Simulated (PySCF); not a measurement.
# GeSiH6O2 (SMILES O[SiH2][O][GeH3]): PBE/cc-pVDZ

Aim: the vertical ionisation energy of GeSiH6O2 at PBE/cc-pVDZ, from 2 runs. 

The calculation is run with PySCF 2.14.0.

### 1 Starting point

GeSiH6O2: 10 atoms, total charge 0, spin state singlet. As SMILES, `O[SiH2][O][GeH3]`. The coordinates come from a PBE0-D4/def2-TZVP relaxation. This is one conformer, not always the lowest.

Bond lengths: O1–Si2 1.644 Å, Si2–O3 1.628 Å, O3–Ge4 1.779 Å, O1–H5 0.958 Å, Si2–H6 1.482 Å, Si2–H7 1.484 Å, Ge4–H8 1.536 Å, Ge4–H9 1.533 Å, Ge4–H10 1.538 Å. Some angles: O1–Si2–O3 112.9°, Si2–O3–Ge4 133.2°, O1–Si2–H6 104.1°, O1–Si2–H7 110.7°, O3–Si2–H6 110.8°, O3–Si2–H7 106.1°, Si2–O1–H5 117.7°, O3–Ge4–H8 107.9°, O3–Ge4–H9 105.8°, O3–Ge4–H10 108.6°.

### 2 A single-point energy at PBE/cc-pVDZ

Input file input.py:

```python
from pyscf import gto, dft

molecule = gto.Mole()
molecule.atom = [
    ('O', (-1.232000, 1.292500, -1.194500)),
    ('Si', (-0.170100, 1.366700, 0.058000)),
    ('O', (0.009600, -0.059300, 0.822200)),
    ('Ge', (0.612100, -1.651600, 0.304700)),
    ('H', (-2.161700, 1.193200, -0.985300)),
    ('H', (1.102700, 1.790700, -0.572300)),
    ('H', (-0.637900, 2.328200, 1.086900)),
    ('H', (-0.584100, -2.461900, -0.216100)),
    ('H', (1.221900, -2.293000, 1.556600)),
    ('H', (1.664600, -1.444700, -0.797100)),
]
molecule.spin = 0
molecule.max_memory = 1860
molecule.basis = 'cc-pvdz'
molecule.verbose = 3
molecule.build()

mf = dft.RKS(molecule)
mf.xc = 'pbe'
mf.grids.level = 5
mf.conv_tol = 1e-10
mf.kernel()
if not mf.converged:
    mf = mf.newton().run(mf.mo_coeff, mf.mo_occ)

energy = mf.e_tot
print('E = %.10f Eh' % energy)
```

Launch:

```console
OMP_NUM_THREADS=1 python input.py
```

What it wrote:

```text
converged SCF energy = -2519.95663130002
E = -2519.9566313000 Eh
```

It took 37 s on 1 thread of Arm Neoverse V1, shared host; peak memory 0.55 GiB.

### 3 The doublet cation at the same level

Input file run.py:

```python
from pyscf import gto, dft

mol = gto.M(
    atom=[
    ('O', (-1.232000, 1.292500, -1.194500)),
    ('Si', (-0.170100, 1.366700, 0.058000)),
    ('O', (0.009600, -0.059300, 0.822200)),
    ('Ge', (0.612100, -1.651600, 0.304700)),
    ('H', (-2.161700, 1.193200, -0.985300)),
    ('H', (1.102700, 1.790700, -0.572300)),
    ('H', (-0.637900, 2.328200, 1.086900)),
    ('H', (-0.584100, -2.461900, -0.216100)),
    ('H', (1.221900, -2.293000, 1.556600)),
    ('H', (1.664600, -1.444700, -0.797100)),
],
    charge=1,
    verbose=4,
    basis='cc-pvdz',
    spin=1,
    max_memory=1860,
)

ks = dft.UKS(mol, xc='pbe')
ks.grids.level = 5
ks.conv_tol = 1e-10
ks.kernel()
if not ks.converged:
    ks = ks.newton().run(ks.mo_coeff, ks.mo_occ)

energy = ks.e_tot
print('E(%s) = %.9f' % ('PBE', energy))
```

Launch:

```console
OMP_NUM_THREADS=1 python run.py
```

What it wrote:

```text
PySCF version 2.14.0

[INPUT] num. atoms = 10
[INPUT] num. electrons = 67
[INPUT] charge = 1
[INPUT] spin (= nelec alpha-beta = 2S) = 1
[INPUT] symmetry False subgroup None
[INPUT] Mole.unit = angstrom
[INPUT] Symbol           X                Y                Z      unit          X                Y                Z       unit  Magmom
[INPUT]  1 O     -1.232000000000   1.292500000000  -1.194500000000 AA   -2.328142585464   2.442471016000  -2.257277855793 Bohr   0.0
[INPUT]  2 Si    -0.170100000000   1.366700000000   0.058000000000 AA   -0.321442413789   2.582688694443   0.109604115225 Bohr   0.0
[INPUT]  3 O      0.009600000000  -0.059300000000   0.822200000000 AA    0.018141370796  -0.112060759187   1.553732819617 Bohr   0.0
[INPUT]  4 Ge     0.612100000000  -1.651600000000   0.304700000000 AA    1.156701360846  -3.121071667332   0.575799550155 Bohr   0.0
[INPUT]  5 H     -2.161700000000   1.193200000000  -0.985300000000 AA   -4.085020963472   2.254821211831  -1.861947150534 Bohr   0.0
[INPUT]  6 H      1.102700000000   1.790700000000  -0.572300000000 AA    2.083800997558   3.383932571259  -1.081490261089 Bohr   0.0
[INPUT]  7 H     -0.637900000000   2.328200000000   1.086900000000 AA   -1.205456294860   4.399660363212   2.053943324790 Bohr   0.0
[INPUT]  8 H     -0.584100000000  -2.461900000000  -0.216100000000 AA   -1.103789029358  -4.652316746067  -0.408369815519 Bohr   0.0
[INPUT]  9 H      1.221900000000  -2.293000000000   1.556600000000 AA    2.309056351606  -4.333142003628   2.941547685498 Bohr   0.0
[INPUT] 10 H      1.664600000000  -1.444700000000  -0.797100000000 AA    3.145638106951  -2.730087332159  -1.506300693891 Bohr   0.0

nuclear repulsion = 360.014728788766
number of shells = 39
number of NR pGTOs = 212
number of NR cGTOs = 103
basis = cc-pvdz
ecp = {}

[... 122 lines left out ...]
converged SCF energy = -2519.59464528666  <S^2> = 0.75254067  2S+1 = 2.0025391
E(PBE) = -2519.594645287
```

Run time: 1.7 min. Hardware: 1 thread of Arm Neoverse V1, shared host; peak memory 0.58 GiB.

### 4 Summary of results

At PBE/cc-pVDZ:

| quantity | value |
| --- | --- |
| singlet GeSiH6O2: total energy | -2519.95663 Eh |
| singlet GeSiH6O2: dipole moment | 1.36 D |
| singlet GeSiH6O2: HOMO energy | -6.87 eV |
| singlet GeSiH6O2: LUMO energy | -0.52 eV |
| singlet GeSiH6O2: HOMO–LUMO gap | 6.34 eV |
| doublet cation: total energy | -2519.59465 Eh |
| doublet cation: HOMO energy (highest over α and β) | -12.84 eV |
| doublet cation: LUMO energy (lowest over α and β) | -12.76 eV |
| doublet cation: ⟨S²⟩ | 0.753 |
| vertical ionisation energy (to the doublet cation) | 9.850 eV |

The vertical ionisation energy comes to 9.85 eV (950 kJ/mol). −ε(HOMO) before ionisation, 6.87 eV, is 2.98 eV below this ionisation energy. Mulliken charges (singlet GeSiH6O2) run from -0.45 on O3 to +0.49 on Si2; they depend strongly on the basis. Mulliken charges (doublet cation) run from -0.34 on O3 to +0.53 on Si2.
